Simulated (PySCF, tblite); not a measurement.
# C₇H₁₁FGaN: geometry, infrared bands and NMR shifts

What infrared bands and NMR shifts should C₇H₁₁FGaN (`C#C[C@@H](C=C)[N](CC)[GaH][F]`) show?

Computed with tblite 0.8.0 and PySCF 2.14.0, with density-fitted response routines of our own, on a single molecule in the gas phase. Atoms count from 0, in the outputs and in this text.

**1. The molecule as given**

21 atoms, charge 0, multiplicity 1; geometry from: force field or distance geometry start.

Bonds of the start (Å): C0–C1 1.20, C1–C2 1.48, C2–C3 1.48, C3–C4 1.33, C2–N5 1.50, N5–C6 1.46, C6–C7 1.50, N5–Ga8 1.92, Ga8–F9 1.82, C0–H10 1.06, C2–H11 1.08, C3–H12 1.08, C4–H13 1.12, C4–H14 1.08, C6–H15 1.10, C6–H16 1.13, C7–H17 1.10, C7–H18 1.15, C7–H19 1.09, Ga8–H20 1.67.

**2. Geometry optimisation with GFN2-xTB**

The job: settings as JSON, then the geometry in Å.

```
{"job": {"kind": "relax", "xc": "GFN2-xTB", "basis": "xTB"}, "charge": 0, "multiplicity": 1}
C      2.764100    -0.118200    -1.780500
C      1.937800    -0.332300    -0.930000
C      0.942400    -0.634500     0.127500
C      1.128800     0.315400     1.249800
C      2.326000     0.873400     1.382900
N     -0.372600    -0.363900    -0.530700
C     -1.321300    -0.879600     0.455000
C     -2.659100    -0.871700    -0.229800
Ga    -0.981000     1.448200    -0.689000
F     -0.440000     3.039500     0.017300
H      3.476800     0.095100    -2.534700
H      0.916300    -1.685400     0.384300
H      0.385400     0.567800     1.996300
H      3.055400     0.572200     0.593600
H      2.588800     1.585200     2.154800
H     -1.310900    -0.297400     1.390100
H     -1.011200    -1.943900     0.678600
H     -2.550100    -0.321900    -1.176700
H     -2.848100    -1.959200    -0.535800
H     -3.422500    -0.520200     0.456800
H     -2.613900     1.448300    -0.325600
```

Run with:

```sh
OMP_NUM_THREADS=1 python probes_run.py task.json out
```

One launch serves the whole session: the jobs run in the order shown.

The log of the run:

```text
step      E/eV     max force
  0    -798.59928    2.768
  1    -798.92265    1.072
  2    -799.04132    2.061
  3    -799.11324    3.512
  4    -799.25659    1.596
  5    -799.38552    1.289
  6    -799.48130    1.139
  7    -799.59812    0.778
  8    -799.66307    0.747
  9    -799.71249    0.523
 10    -799.75514    0.475
 11    -799.78153    0.345
 12    -799.80376    0.430
 13    -799.82679    0.450
 14    -799.84804    0.396
 15    -799.86643    0.378
 16    -799.88311    0.326
 17    -799.89805    0.307
 18    -799.91222    0.327
 19    -799.92569    0.271
 20    -799.93941    0.260
 21    -799.95651    0.297
 22    -799.97628    0.351
 23    -799.99273    0.338
 24    -800.00593    0.281
 25    -800.01724    0.223
 26    -800.02718    0.327
 27    -800.03962    0.371
 28    -800.05362    0.283
 29    -800.06663    0.257
 30    -800.07760    0.224
 31    -800.08565    0.235
 32    -800.09298    0.265
 33    -800.09887    0.220
 34    -800.10782    0.210
 35    -800.11408    0.273
 36    -800.12799    0.318
 37    -800.14027    0.298
 38    -800.15114    0.190
 39    -800.15944    0.203
 40    -800.16841    0.214
 41    -800.17785    0.209
 42    -800.18676    0.218
 43    -800.19464    0.206
 44    -800.20214    0.228
 45    -800.21132    0.391
 46    -800.22323    0.408
 47    -800.23730    0.378
 48    -800.24666    0.236
 49    -800.25681    0.278
 50    -800.26229    0.748
 51    -800.26822    0.267
 52    -800.27342    0.197
 53    -800.27773    0.133
 54    -800.28110    0.093
 55    -800.28372    0.093
 56    -800.28553    0.094
 57    -800.28736    0.089
 58    -800.28897    0.071
 59    -800.29030    0.060
 60    -800.29118    0.052
 61    -800.29183    0.061
 62    -800.29247    0.069
 63    -800.29326    0.068
 64    -800.29416    0.061
 65    -800.29510    0.065
 66    -800.29610    0.069
 67    -800.29725    0.082
 68    -800.29854    0.081
 69    -800.29992    0.083
 70    -800.30124    0.082
 71    -800.30253    0.075
 72    -800.30375    0.067
 73    -800.30478    0.065
 74    -800.30560    0.054
 75    -800.30651    0.066
 76    -800.30781    0.098
 77    -800.30962    0.136
 78    -800.31164    0.131
 79    -800.31339    0.120
 80    -800.31466    0.078
 81    -800.31554    0.073
 82    -800.31627    0.058
 83    -800.31694    0.051
 84    -800.31746    0.043
 85    -800.31787    0.048
 86    -800.31826    0.042
 87    -800.31879    0.059
 88    -800.31949    0.060
 89    -800.32021    0.068
 90    -800.32092    0.062
 91    -800.32145    0.042
 92    -800.32185    0.050
 93    -800.32218    0.047
 94    -800.32247    0.029
 95    -800.32270    0.034
 96    -800.32290    0.033
 97    -800.32306    0.032
 98    -800.32324    0.033
 99    -800.32345    0.029
100    -800.32370    0.025
101    -800.32396    0.027
102    -800.32417    0.026
103    -800.32433    0.031
104    -800.32448    0.033
105    -800.32466    0.030
106    -800.32489    0.042
107    -800.32515    0.044
108    -800.32540    0.047
109    -800.32562    0.047
110    -800.32583    0.036
111    -800.32602    0.033
112    -800.32621    0.027
113    -800.32641    0.038
114    -800.32663    0.051
115    -800.32687    0.033
116    -800.32711    0.042
117    -800.32730    0.028
118    -800.32746    0.035
119    -800.32763    0.041
120    -800.32783    0.035
121    -800.32803    0.036
122    -800.32820    0.027
123    -800.32834    0.025
124    -800.32848    0.029
125    -800.32866    0.036
126    -800.32890    0.042
127    -800.32918    0.049
128    -800.32954    0.055
129    -800.33005    0.055
130    -800.33076    0.065
131    -800.33168    0.080
132    -800.33275    0.074
133    -800.33376    0.081
134    -800.33428    0.122
135    -800.33594    0.076
136    -800.33771    0.104
137    -800.33976    0.118
138    -800.34152    0.103
139    -800.34300    0.098
140    -800.34414    0.122
141    -800.34621    0.132
142    -800.34850    0.149
143    -800.35125    0.080
144    -800.35284    0.172
145    -800.35398    0.071
146    -800.35469    0.072
147    -800.35543    0.060
148    -800.35621    0.086
149    -800.35660    0.056
150    -800.35694    0.034
151    -800.35718    0.029
152    -800.35736    0.038
153    -800.35751    0.031
154    -800.35764    0.037
155    -800.35776    0.030
156    -800.35793    0.039
157    -800.35808    0.036
158    -800.35826    0.042
159    -800.35844    0.050
160    -800.35869    0.063
161    -800.35913    0.059
162    -800.35974    0.056
163    -800.36034    0.049
164    -800.36104    0.066
165    -800.36187    0.097
166    -800.36298    0.089
167    -800.36419    0.137
168    -800.36521    0.168
169    -800.36799    0.192
170    -800.37101    0.137
171    -800.37504    0.118
172    -800.37726    0.250
173    -800.38229    0.164
174    -800.38449    0.192
175    -800.39058    0.136
176    -800.39397    0.457
177    -800.40041    0.179
178    -800.40769    0.162
179    -800.41120    0.183
180    -800.41458    0.269
181    -800.40812    0.420
182    -800.41977    0.155
183    -800.42211    0.135
184    -800.42537    0.209
185    -800.42780    0.137
186    -800.42869    0.097
187    -800.42952    0.128
188    -800.43059    0.128
189    -800.43168    0.084
190    -800.43269    0.113
191    -800.43371    0.080
192    -800.43457    0.072
193    -800.43523    0.045
194    -800.43567    0.037
195    -800.43598    0.036
196    -800.43626    0.038
197    -800.43648    0.045
198    -800.43667    0.038
199    -800.43693    0.047
200    -800.43724    0.057
201    -800.43752    0.058
202    -800.43781    0.061
203    -800.43822    0.052
204    -800.43885    0.066
205    -800.43964    0.093
206    -800.44038    0.104
207    -800.44096    0.086
208    -800.44142    0.068
209    -800.44191    0.047
210    -800.44240    0.056
211    -800.44285    0.054
212    -800.44323    0.063
213    -800.44365    0.056
214    -800.44416    0.057
215    -800.44478    0.054
216    -800.44535    0.062
217    -800.44587    0.045
218    -800.44632    0.060
219    -800.44684    0.064
220    -800.44742    0.065
221    -800.44827    0.076
222    -800.44899    0.071
223    -800.44966    0.067
224    -800.45003    0.042
225    -800.45029    0.071
226    -800.45047    0.085
227    -800.45083    0.036
228    -800.45121    0.053
229    -800.45154    0.046
230    -800.45204    0.059
231    -800.45263    0.061
232    -800.45335    0.081
233    -800.45399    0.082
234    -800.45435    0.107
235    -800.45503    0.067
236    -800.45560    0.047
237    -800.45612    0.039
238    -800.45640    0.040
239    -800.45690    0.044
240    -800.45738    0.043
241    -800.45785    0.040
242    -800.45821    0.061
243    -800.45869    0.051
244    -800.45913    0.043
245    -800.45970    0.049
246    -800.45998    0.056
247    -800.46043    0.059
248    -800.46074    0.035
249    -800.46099    0.037
250    -800.46114    0.020
251    -800.46127    0.035
252    -800.46141    0.022
253    -800.46156    0.032
254    -800.46172    0.036
255    -800.46196    0.046
256    -800.46225    0.045
257    -800.46255    0.051
258    -800.46281    0.072
259    -800.46299    0.068
260    -800.46308    0.047
261    -800.46335    0.032
262    -800.46356    0.029
263    -800.46386    0.032
264    -800.46417    0.055
265    -800.46456    0.036
266    -800.46484    0.067
267    -800.46466    0.125
268    -800.46526    0.023
269    -800.46541    0.021
270    -800.46570    0.034
271    -800.46585    0.039
272    -800.46608    0.043
273    -800.46626    0.049
274    -800.46630    0.064
275    -800.46652    0.028
276    -800.46662    0.028
277    -800.46679    0.035
278    -800.46685    0.022
279    -800.46697    0.028
280    -800.46721    0.027
281    -800.46731    0.027
282    -800.46744    0.046
283    -800.46755    0.048
284    -800.46766    0.048
285    -800.46775    0.029
286    -800.46782    0.023
287    -800.46787    0.013
288    -800.46789    0.010
289    -800.46791    0.009
```

Run time: 4.7 s. Hardware: 1 thread of Arm Neoverse N1, shared host; peak memory 0.18 GiB.

Relaxation path: (not every step is listed)

```
step  energy from step 0 (eV)  largest force (eV/Å)
   0                   0.0000                2.7685
   1                  -0.3234                1.0724
   2                  -0.4420                2.0606
   3                  -0.5140                3.5122
   4                  -0.6573                1.5962
   5                  -0.7862                1.2886
   6                  -0.8820                1.1390
   7                  -0.9988                0.7782
   8                  -1.0638                0.7473
  35                  -1.5148                0.2733
  62                  -1.6932                0.0688
  89                  -1.7209                0.0678
 116                  -1.7278                0.0418
 143                  -1.7520                0.0799
 170                  -1.7717                0.1375
 197                  -1.8372                0.0455
 224                  -1.8507                0.0424
 251                  -1.8620                0.0352
 278                  -1.8676                0.0216
 284                  -1.8684                0.0481
 285                  -1.8685                0.0294
 286                  -1.8685                0.0227
 287                  -1.8686                0.0127
 288                  -1.8686                0.0105
 289                  -1.8686                0.0091
```

Distances of close pairs at the start and the end, largest changes first:

```
   bond  before (Å)  after (Å)  change (Å)
Ga8–H20       1.673      1.525      -0.148
 Ga8–F9       1.823      1.755      -0.068
 C7–H18       1.145      1.087      -0.058
 N5–Ga8       1.918      1.867      -0.052
  C2–N5       1.495      1.456      -0.039
  C2–C3       1.482      1.519      +0.037
 C4–H13       1.116      1.083      -0.033
 C6–H16       1.131      1.101      -0.030
```

The end geometry stands in the next job.

[end of part 1 of 2]
